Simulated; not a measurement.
# RbRuF6: a trial structure relaxed, part 4 of 4

Aim: relax RbRuF6 from this start, MgCrF6 type (R-3, No. 148), and see where it ends.

DFT PBE, scalar-relativistic, plane waves, PAW.

**5. Second relaxation**

Input file input.yaml:

```yaml
crystal:
  lattice:
    - [3.0906929373, 1.7844123993, 5.5383170134]
    - [-3.0906929373, 1.7844123993, 5.5383170134]
    - [0.0, -3.5688247986, 5.5383170134]
  atoms:
    - { symbol: Rb, position: [0.5, 0.5, 0.5] }
    - { symbol: Ru, position: [0.0, 0.0, 0.0], spin: 1.72 }
    - { symbol: F, position: [0.9254715534, 0.1873782345, 0.690140962], spin: 0.14 }
    - { symbol: F, position: [0.690140962, 0.9254715534, 0.1873782345], spin: 0.14 }
    - { symbol: F, position: [0.1873782345, 0.690140962, 0.9254715534], spin: 0.14 }
    - { symbol: F, position: [0.0745284466, 0.8126217655, 0.309859038], spin: 0.14 }
    - { symbol: F, position: [0.309859038, 0.0745284466, 0.8126217655], spin: 0.14 }
    - { symbol: F, position: [0.8126217655, 0.309859038, 0.0745284466], spin: 0.14 }
basis:
  ecutwfc: 420
kpoints:
  mp_grid: { grid: [6, 6, 6] }
hamiltonian:
  xc: pbe
scf:
  occupations: { method: gaussian, width: 0.02 }
output:
  forces: true
  stress: true
  eigenvalues: true
  populations: true
magnetization:
  spin_polarized: true
relax:
  adjacent_minimum: "off"
  f_tol: 0.01
  max_steps: 80
  cell: { stress_tol: 0.05 }
```

The run is started by

```
$ dft run input.yaml --threads 1 --pin off --max-ram 2560MiB --backend cpu --events-out ev --progress --plain --runs-dir out
```

Log:

```text
Warning: RAYON_NUM_THREADS=1 ignored (pool sized by the plan → 1); use --threads N
Engine: dft, aarch64-unknown-linux-gnu
Pseudopotentials: kind: paw
Pseudopotential: Rb, paw, valence charge 9, recommended cutoff 420 eV (normal), Rb.paw
Pseudopotential: Ru, paw, valence charge 16, recommended cutoff 420 eV (normal), Ru.paw
Pseudopotential: F, paw, valence charge 7, recommended cutoff 420 eV (normal), F.paw
Functional definition: PBE
  parameter kappa = 0.804
  parameter beta = 0.06672455060314922
  exchange = pbe_x(kappa = kappa, mu = beta*pi^2/3)
  correlation = pbe_c(beta = beta)
Crystal: 8 atoms, lattice volume = 183.265 Å³
Basis set: ecut = 420 eV, 3577 PW (Γ), exchange–correlation on 90×90×90 points (8 copies of the dense FFT grid, shifted against one another)
Bands: 43, of which v1, the nominal top of the filled ones, is band 34 counted from 1 (33 counted from 0)
Symmetry: 6 space group operations
Space group: R-3 (ITA 148), of the structure as read, at distance tolerance 5.7e-5 Å
Magnetic group: BNS 148.17 (UNI 1247), of the structure as read, at distance tolerance 5.7e-5 Å
k-points: 40 of 216
Non-local potential: Rb, projectors of the file, l = 0: 3, l = 1: 2, l = 2: 2
Non-local potential: Ru, projectors of the file, l = 0: 3, l = 1: 2, l = 2: 2, l = 3: 1
Non-local potential: F, projectors of the file, l = 0: 2, l = 1: 2, l = 2: 1
PAW form: soft (Blöchl's): semilocal exchange-correlation on the pseudo side does not see the compensation charge
PAW one-centre angular grid: Rb, 110 points (default); XC on 64 Gauss nodes
PAW one-centre angular grid: Ru, 590 points (default); XC on 64 Gauss nodes
PAW one-centre angular grid: F, 110 points (default); XC on 64 Gauss nodes
Initial density: superposition of atomic densities (chi_scale 0.1, normalization cell, long waves kept (reshape's long-wave potential 0.03 eV rms))
Starting moments: Σ|m| = 2.56 μB on 7 of 8 sites
Initial wavefunctions: pseudopotential atomic-orbital guess
Functional: x = pbe(κ = 0.804, μ = 0.2195149727645171), c = pbe(β = 0.06672455060314922)
SCF iter   1: F=—  HF=-13997.814802 eV  |F-HF|=—  |Δ(HF+E_count)|=         —  Δρ=4.60e-2 (↑4.60e-2 ↓3.87e-2)  dr2=1.02e1  dr2_m=4.83e-1  M=3.000 μB ∫|m|=3.013 μB  β_m=0.30  ethr=3.10e-3  ⟨swp⟩=7.1  Hψ=14533  notcnv=0
Mixer restart at iter 1: flushing history
preconditioner: auto → Resta (q_TF=auto, 2.307 Å⁻¹)  ε∞=3.6  [insulator: Δε(μ)=0.529 eV  Ē_g=12.938 eV  σ=0.020 eV  W_gap=1.00  n_scr=34 (ndim 8)  ℏωp=20.7 eV  f_vac=0.349  D(μ)=0.00/eV (n_scr^D=0)  ε∞_Penn≈3.6]
spin=Collinear: Resta preconditioning applied to the charge; magnetization (m = ρ↑ − ρ↓) channel mixes plain (no charge-response kernel on spin).
SCF iter   2: F=—  HF=-13994.750209 eV  |F-HF|=—  |Δ(HF+E_count)|=    3.06e0  Δρ=2.55e-2 (↑2.55e-2 ↓1.65e-2)  dr2=2.78e0  dr2_m=2.99e-1  M=3.000 μB ∫|m|=3.017 μB  β_m=0.41  ethr=3.10e-3  ⟨swp⟩=3.0  Hψ=7637  notcnv=0  defer=293
SCF iter   3: F=—  HF=-13995.842933 eV  |F-HF|=—  |Δ(HF+E_count)|=    1.09e0  Δρ=1.25e-2 (↑1.25e-2 ↓1.17e-2)  dr2=1.13e0  dr2_m=1.14e-1  M=3.000 μB ∫|m|=3.036 μB  β_m=0.70  ethr=3.10e-3  ⟨swp⟩=2.6  Hψ=6394  notcnv=0  defer=310
SCF iter   4: F=—  HF=-13996.887590 eV  |F-HF|=—  |Δ(HF+E_count)|=    1.04e0  Δρ=3.51e-3 (↑2.54e-3 ↓3.51e-3)  dr2=8.26e-2  dr2_m=6.53e-3  M=3.000 μB ∫|m|=3.073 μB  β_m=0.84  ethr=1.68e-3  ⟨swp⟩=3.8  Hψ=6814  notcnv=0  defer=310
SCF iter   5: F=—  HF=-13996.875079 eV  |F-HF|=—  |Δ(HF+E_count)|=         —  Δρ=1.28e-3 (↑1.28e-3 ↓1.07e-3)  dr2=1.06e-2  dr2_m=1.57e-4  M=3.000 μB ∫|m|=3.084 μB  β_m=0.84  ethr=1.23e-4  ⟨swp⟩=2.8  Hψ=6717  notcnv=0  defer=345
Mixer restart at iter 5: flushing history
SCF iter   6: F=—  HF=-13996.877747 eV  |F-HF|=—  |Δ(HF+E_count)|=   2.67e-3  Δρ=9.60e-4 (↑8.68e-4 ↓9.60e-4)  dr2=3.89e-3  dr2_m=1.90e-5  M=3.000 μB ∫|m|=3.084 μB  β_m=0.74  ethr=1.58e-5  ⟨swp⟩=2.6  Hψ=6330  notcnv=0  defer=345
SCF iter   7: F=—  HF=-13996.877092 eV  |F-HF|=—  |Δ(HF+E_count)|=   6.55e-4  Δρ=2.22e-4 (↑2.22e-4 ↓1.90e-4)  dr2=6.35e-4  dr2_m=5.41e-6  M=3.000 μB ∫|m|=3.084 μB  β_m=0.87  ethr=5.81e-6  ⟨swp⟩=2.0  Hψ=6119  notcnv=0  defer=345
SCF iter   8: F=—  HF=-13996.877077 eV  |F-HF|=—  |Δ(HF+E_count)|=   1.50e-5  Δρ=7.63e-5 (↑5.41e-5 ↓7.63e-5)  dr2=6.09e-5  dr2_m=8.33e-7  M=3.000 μB ∫|m|=3.084 μB  β_m=0.93  ethr=9.47e-7  ⟨swp⟩=2.0  Hψ=5465  notcnv=0  defer=345
SCF iter   9: F=—  HF=-13996.877069 eV  |F-HF|=—  |Δ(HF+E_count)|=   7.17e-6  Δρ=3.69e-5 (↑2.03e-5 ↓3.69e-5)  dr2=9.15e-6  dr2_m=2.41e-7  M=3.000 μB ∫|m|=3.084 μB  β_m=0.89  ethr=9.09e-8  ⟨swp⟩=2.5  Hψ=6372  notcnv=0  defer=345
SCF iter  10: F=—  HF=-13996.877069 eV  |F-HF|=—  |Δ(HF+E_count)|=   4.00e-7  Δρ=5.83e-6 (↑5.83e-6 ↓5.58e-6)  dr2=1.77e-7  dr2_m=4.24e-9  M=3.000 μB ∫|m|=3.084 μB  β_m=0.84  ethr=1.37e-8  ⟨swp⟩=2.0  Hψ=5449  notcnv=0  defer=345
SCF iter  11: F=—  HF=-13996.877069 eV  |F-HF|=—  |Δ(HF+E_count)|=   4.28e-8  Δρ=3.08e-6 (↑1.32e-6 ↓3.08e-6)  dr2=4.98e-8  dr2_m=2.08e-9  M=3.000 μB ∫|m|=3.084 μB  β_m=0.92  ethr=2.65e-10  ⟨swp⟩=2.0  Hψ=6120  notcnv=0  defer=345
SCF iter  12: F=-13996.877069 eV  HF=-13996.877069 eV  |F-HF|=1.88e-9  |Δ(HF+E_count)|=   8.17e-9  Δρ=6.27e-7 (↑3.38e-7 ↓6.27e-7)  dr2=2.47e-9  dr2_m=6.77e-11  M=3.000 μB ∫|m|=3.084 μB  ethr=7.43e-11  ⟨swp⟩=11.4  Hψ=17396  notcnv=0
SCF 1 converged in 12 iterations: F = -13996.877069 eV  dr2 = 2.47e-9
relax step   1: F+E_penalty+E_count = -13996.87706898 eV  Δ(F+E_penalty+E_count) = +0.000e0 eV  max|allowed force component| = 4.128e-3 eV/Å  Δτ_max = 0.0000 Å  P = +0.008 GPa  Ω = 183.265 Å³  (12 SCF iters, dr2 threshold 1.00e-7 eV, accepted)
Initial density: handed on by an earlier stage of this run
Starting moments: Σ|m| = 2.56 μB on 7 of 8 sites; this step starts from the density that it was given
Initial wavefunctions: pseudopotential atomic-orbital guess (no wavefunctions were taken with the density)
iter 1 solved again at ethr=3.04e-7 eV; its pass at ethr=3.10e-3 eV (dr2=2.03e-4 eV) is discarded
SCF iter   1: F=—  HF=-13996.877024 eV  |F-HF|=—  |Δ(HF+E_count)|=         —  Δρ=4.50e-7 (↑3.57e-7 ↓4.50e-7)  dr2=9.09e-10  dr2_m=1.02e-10  M=3.000 μB ∫|m|=3.084 μB  β_m=0.65  ethr=3.04e-7  ⟨swp⟩=3.2  Hψ=24656  notcnv=0
eigensolver tolerance schedule: the retry pair's looser diagonalisation over-reported the residual by 223821.72 of it (diagonalisation noise at an unbounded share of the residual, at the tolerance the schedule requests for it); recorded, not acted on — ethr = c·dr2/N_el stays at c = 1.0e-1
preconditioner: auto → Resta (q_TF=auto, 2.307 Å⁻¹)  ε∞=3.0  [insulator: Δε(μ)=1.458 eV  Ē_g=14.938 eV  σ=0.020 eV  W_gap=1.00  n_scr=34 (ndim 8)  ℏωp=21.1 eV  f_vac=0.405  D(μ)=0.00/eV (n_scr^D=0)  ε∞_Penn≈3.0]
spin=Collinear: Resta preconditioning applied to the charge; magnetization (m = ρ↑ − ρ↓) channel mixes plain (no charge-response kernel on spin).
SCF iter   2: F=—  HF=-13996.877069 eV  |F-HF|=—  |Δ(HF+E_count)|=   4.48e-5  Δρ=3.11e-7 (↑2.87e-7 ↓3.11e-7)  dr2=5.46e-10  dr2_m=2.96e-11  M=3.000 μB ∫|m|=3.084 μB  β_m=0.45  ethr=1.36e-12  ⟨swp⟩=4.0  Hψ=10951  notcnv=0
SCF iter   3: F=—  HF=-13996.877069 eV  |F-HF|=—  |Δ(HF+E_count)|=  5.46e-12  Δρ=2.01e-7 (↑1.71e-7 ↓2.01e-7)  dr2=2.51e-10  dr2_m=1.16e-11  M=3.000 μB ∫|m|=3.084 μB  β_m=0.73  ethr=1.00e-12  ⟨swp⟩=1.0  Hψ=3440  notcnv=0
SCF iter   4: F=—  HF=-13996.877069 eV  |F-HF|=—  |Δ(HF+E_count)|=  4.18e-11  Δρ=6.45e-8 (↑6.08e-8 ↓6.45e-8)  dr2=1.04e-11  dr2_m=2.71e-12  M=3.000 μB ∫|m|=3.084 μB  β_m=0.75  ethr=1.00e-12  ⟨swp⟩=2.0  Hψ=4338  notcnv=0
SCF iter   5: F=-13996.877069 eV  HF=-13996.877069 eV  |F-HF|=3.46e-11  |Δ(HF+E_count)|=  1.46e-11  Δρ=7.97e-8 (↑5.20e-8 ↓7.97e-8)  dr2=4.09e-11  dr2_m=1.78e-12  M=3.000 μB ∫|m|=3.084 μB  ethr=1.00e-12  ⟨swp⟩=2.0  Hψ=9909  notcnv=0
SCF 2 converged in 5 iterations: F = -13996.877069 eV  dr2 = 4.09e-11
relax step   2: F+E_penalty+E_count = -13996.87706898 eV  Δ(F+E_penalty+E_count) = -1.461e-9 eV  max|allowed force component| = 4.123e-3 eV/Å  Δτ_max = 0.0000 Å  P = +0.008 GPa  Ω = 183.265 Å³  stress off target by 2.44e-2 GPa  SCF on the basis re-selected at this cell (its energy is not comparable with the rows above)  (5 SCF iters)
basis re-selected at this cell: Δ(F+E_penalty+E_count) = -1.461e-9 eV, ΔP = +0.000 GPa vs the last step (what re-selecting the basis moved, of the pressure what is left beyond the Pulay correction that the steps carried, after the strain that the cell walked since its last selection, with what the two solves' SCF thresholds leave and, on support functions, any second-order correction that the steps lacked; it is no measure of the basis error at this ecutwfc). This SCF's stress stands 2.44e-2 GPa from its target on what of the cell is left free (relax.cell.stress_tol is 5.00e-2 GPa) and its largest allowed force component is 4.12e-3 eV/Å (relax.f_tol is 1.00e-2 eV/Å): within both
SCF converged after 5 iterations
Magnetization: 3.0000 μB (35.0000 up, 32.0000 down)
Absolute magnetization: 3.0898 μB (∫|ρ↑−ρ↓|, with the PAW one-centre terms)
Spin contamination: 0.0066 ħ² per cell (⟨S²⟩ above its minimum at these occupations)
Per-site moments (μB) at R_I (Å): [(0.0016249715071748215, 1.1846418199190434), (1.565288322381923, 0.7777047738368398), (0.12679281276931514, 0.7777047738368398), (0.12679281276931503, 0.7777047738368404), (0.12679281276931498, 0.7777047738368402), (0.12679281276931498, 0.7777047738368401), (0.1267928127693151, 0.7777047738368398), (0.12679281276931498, 0.7777047738368401)]
Free energy (F): -13996.877069 eV
Harris-Foulkes:  -13996.877069 eV  (|F-HF|=3.46e-11)
Internal energy: -13996.877069 eV  (E = F + TS)
E sigma→0 (E₀):  -13996.877069 eV
Fermi energy:    0.099438 eV
--- Per-component energies (eV) ---
  E_band       = -925.696356
  E_kinetic    = 1927.436937
  E_local      = -9443.026944  (includes V_loc(G=0)·N_el)
  E_nonlocal   = 954.695282
  E_hartree    = 3632.957286
  E_xc         = -793.790501
  E_vxc        = -981.350674  (∫ρ·V_xc dr)
  E_paw        = -7278.162879  (= ΣΔE_a)
  E_vpaw       = -649.376992  (= ΣTr[D̂ρ^β])
  E_aug_tail   = 0.011794  (compensation charges beyond the density's cutoff)
  E_ewald      = -2996.998045
  E_smearing   = -0.000000  (= −TS)
  E_closure    = -0.000000  (closes the sum)
  Σ components = -13996.877069   (vs F -13996.877069, Δ=0.00e0)
--- Forces (eV/Å), atoms counted from 1 ---
  atom   1  Rb    -0.00000000     0.00000000     0.00000000
  atom   2  Ru     0.00000000     0.00000000     0.00000000
  atom   3  F      0.00164922    -0.00380808     0.00200837
  atom   4  F      0.00247329     0.00333230     0.00200837
  atom   5  F     -0.00412250     0.00047578     0.00200837
  atom   6  F     -0.00164922     0.00380808    -0.00200837
  atom   7  F     -0.00247329    -0.00333230    -0.00200837
  atom   8  F      0.00412250    -0.00047578    -0.00200837
  max |Σ_I F_I| component: 8.67e-19 eV/Å
--- Stress (GPa, compression-positive) ---
        0.024364      -0.000000       0.000000
        0.000000       0.024364       0.000000
       -0.000000       0.000000      -0.024442
  P = ⅓ Tr σ = 0.0081 GPa (0.081 kbar)
--- Band table (eV; the first three rows and the last of 80) ---
  k-point 0 ↑: bands = ["-75.6089", "-45.5730", "-45.5730", "-45.5728", "-24.1291", "-22.6195", "-22.4039", "-22.4039", "-22.0520", "-22.0438", "-22.0438", "-8.2600", "-8.2600", "-8.2463", "-6.6604", "-6.6604", "-5.8329", "-5.8202", "-5.8202", "-5.2960", "-4.0172", "-4.0172", "-4.0154", "-3.0972", "-3.0833", "-3.0833", "-3.0679", "-3.0152", "-3.0152", "-2.6372", "-2.5936", "-2.5936", "-0.7396", "-0.7208", "-0.7208", "3.0470", "3.0470", "5.3269", "8.7362", "9.0708", "9.0708", "9.9671", "10.7244"]
  k-point 1 ↑: bands = ["-75.6089", "-45.5730", "-45.5730", "-45.5728", "-24.1278", "-22.6233", "-22.4044", "-22.4036", "-22.0514", "-22.0446", "-22.0412", "-8.2781", "-8.2705", "-8.2623", "-6.6223", "-6.6214", "-5.8201", "-5.8100", "-5.8047", "-5.2611", "-4.0533", "-4.0395", "-4.0332", "-3.1392", "-3.1188", "-3.1033", "-3.0714", "-3.0433", "-3.0259", "-2.6186", "-2.5899", "-2.5807", "-0.7216", "-0.7138", "-0.7014", "3.0612", "3.0687", "5.5630", "8.6775", "8.8450", "9.1082", "10.2222", "10.4665"]
  k-point 2 ↑: bands = ["-75.6089", "-45.5730", "-45.5730", "-45.5728", "-24.1251", "-22.6306", "-22.4054", "-22.4030", "-22.0509", "-22.0461", "-22.0355", "-8.3135", "-8.3050", "-8.2771", "-6.5474", "-6.5449", "-5.7972", "-5.7846", "-5.7711", "-5.1854", "-4.1275", "-4.0887", "-4.0731", "-3.2463", "-3.1872", "-3.1388", "-3.0983", "-3.0546", "-3.0444", "-2.5861", "-2.5845", "-2.5569", "-0.7069", "-0.6851", "-0.6595", "3.0895", "3.1123", "6.2212", "8.0977", "8.8864", "9.2186", "9.5934", "10.2209"]
  k-point 39 ↓: bands = ["-73.9108", "-43.8069", "-43.8015", "-43.8015", "-24.1210", "-22.4095", "-22.1689", "-22.1689", "-21.8027", "-21.8027", "-21.7995", "-8.3078", "-8.3078", "-8.2619", "-6.1285", "-6.1285", "-5.0054", "-4.9209", "-4.8951", "-4.8951", "-4.0063", "-4.0063", "-3.9380", "-3.0445", "-2.9330", "-2.9330", "-2.8463", "-2.7445", "-2.7445", "-2.2570", "-2.2455", "-2.2455", "0.8749", "0.9016", "0.9016", "3.8852", "3.8852", "6.7986", "7.1632", "9.0869", "9.0869", "9.2466", "10.8360"]
--- Relaxed structure (1 steps of the walk, 1 accepted, 1 SCFs on fresh bases) ---
  F+E_penalty+E_count = -13996.87706898 eV   max|allowed force component| = 4.123e-3 eV/Å   (the final SCF, on the basis selected at the relaxed cell)
  cell:  # Å, volume = 183.2653 Å³
    - [3.0906929372717418, 1.784412399316315, 5.5383170134]
    - [-3.0906929372717418, 1.784412399316315, 5.5383170134]
    - [0.0, -3.56882479863263, 5.5383170134]
  atoms:
    - { symbol: Rb, position: [0.5, 0.5, 0.5] }
    - { symbol: Ru, position: [0.0, 0.0, 0.0] }
    - { symbol: F, position: [0.9254715534, 0.1873782344999999, 0.6901409620000001] }
    - { symbol: F, position: [0.690140962, 0.9254715534000001, 0.1873782344999999] }
    - { symbol: F, position: [0.18737823450000002, 0.690140962, 0.9254715534] }
    - { symbol: F, position: [0.07452844659999991, 0.8126217655, 0.309859038] }
    - { symbol: F, position: [0.3098590379999999, 0.07452844659999991, 0.8126217655000001] }
    - { symbol: F, position: [0.8126217655000001, 0.3098590379999999, 0.07452844659999991] }
--- Löwdin populations: 8 sites ---
  site symbol       q [e]    m [muB]
     0     Rb      8.1243     0.0009
     1     Ru     14.0115     1.9756
     2      F      7.4330     0.1589
     3      F      7.4330     0.1589
     4      F      7.4330     0.1589
     5      F      7.4330     0.1589
     6      F      7.4330     0.1589
     7      F      7.4330     0.1589
  spilling = 0.003972 (of n_electrons = 67.000000)
```

Wall time 2.6 min (1 thread of Arm Neoverse N1, shared host); peak memory 0.75 GiB.

The steps of the relaxation:

| step | energy from step 1 (eV/cell) | largest force component (eV/Å) | pressure (GPa) | volume (Å³) |
| --- | --- | --- | --- | --- |
| 1 | 0.0000 | 0.0041 | 0.01 | 183.27 |
| 2 | 0.0000 | 0.0041 | 0.01 | 183.27 |

Step 1 is the start. Step 2 repeats the geometry before it on a plane-wave basis chosen anew for that cell, so its energy need not be comparable with the rows above.

Lengths and angles in the start's conventional setting:

|  | before | after | change |
| --- | --- | --- | --- |
| a (Å) | 6.181 | 6.181 | 0.0 % |
| b (Å) | 6.181 | 6.181 | 0.0 % |
| c (Å) | 16.615 | 16.615 | 0.0 % |
| volume (Å³/atom) | 22.91 | 22.91 | 0.0 % |
| shortest distance (Å) | 1.885 | 1.885 | 0.0 % |
| space group (0.01 Å) | R-3 | R-3 | same |

The run keeps the 6 symmetry operations of the start, so it could not have lowered the symmetry.

Per atom:

| atom | moment in the atom's sphere (μB) | Löwdin electrons |
| --- | --- | --- |
| Rb1 | 0.00 | 8.12 |
| Ru2 | 1.57 | 14.01 |
| F3 | 0.13 | 7.43 |
| F4 | 0.13 | 7.43 |
| F5 | 0.13 | 7.43 |
| F6 | 0.13 | 7.43 |
| F7 | 0.13 | 7.43 |
| F8 | 0.13 | 7.43 |

The Löwdin counts miss 0.27 of the 67 electrons, which the atomic orbitals do not span, so they are no charges.

**6. Results**

The summary covers parts 1 to 4. Changes of volume or cell count from the first structure of part 1.

Formation energies count from the elements, computed with the same settings in runs not shown here.

| quantity | value |
| --- | --- |
| cell (conventional) | a = 6.181 Å, b = 6.181 Å, c = 16.615 Å, α = 90.00°, β = 90.00°, γ = 120.00° |
| space group | R-3 (No. 148) |
| volume | 22.91 Å³/atom |
| gap on the mesh | 1.46 eV |
| formation energy from the elements | -2.159 eV/atom |
| largest moment | 1.57 μB |

The space group stayed R-3, and from the first guess the volume went from 16.71 to 22.91 Å³/atom. With -2.16 eV/atom it lies under the elements, which doesn't yet make it stable against other compounds of them.

The gaps are Kohn-Sham values of a semilocal functional, not quasiparticle or optical gaps. Such gaps usually fall short of the measured ones.
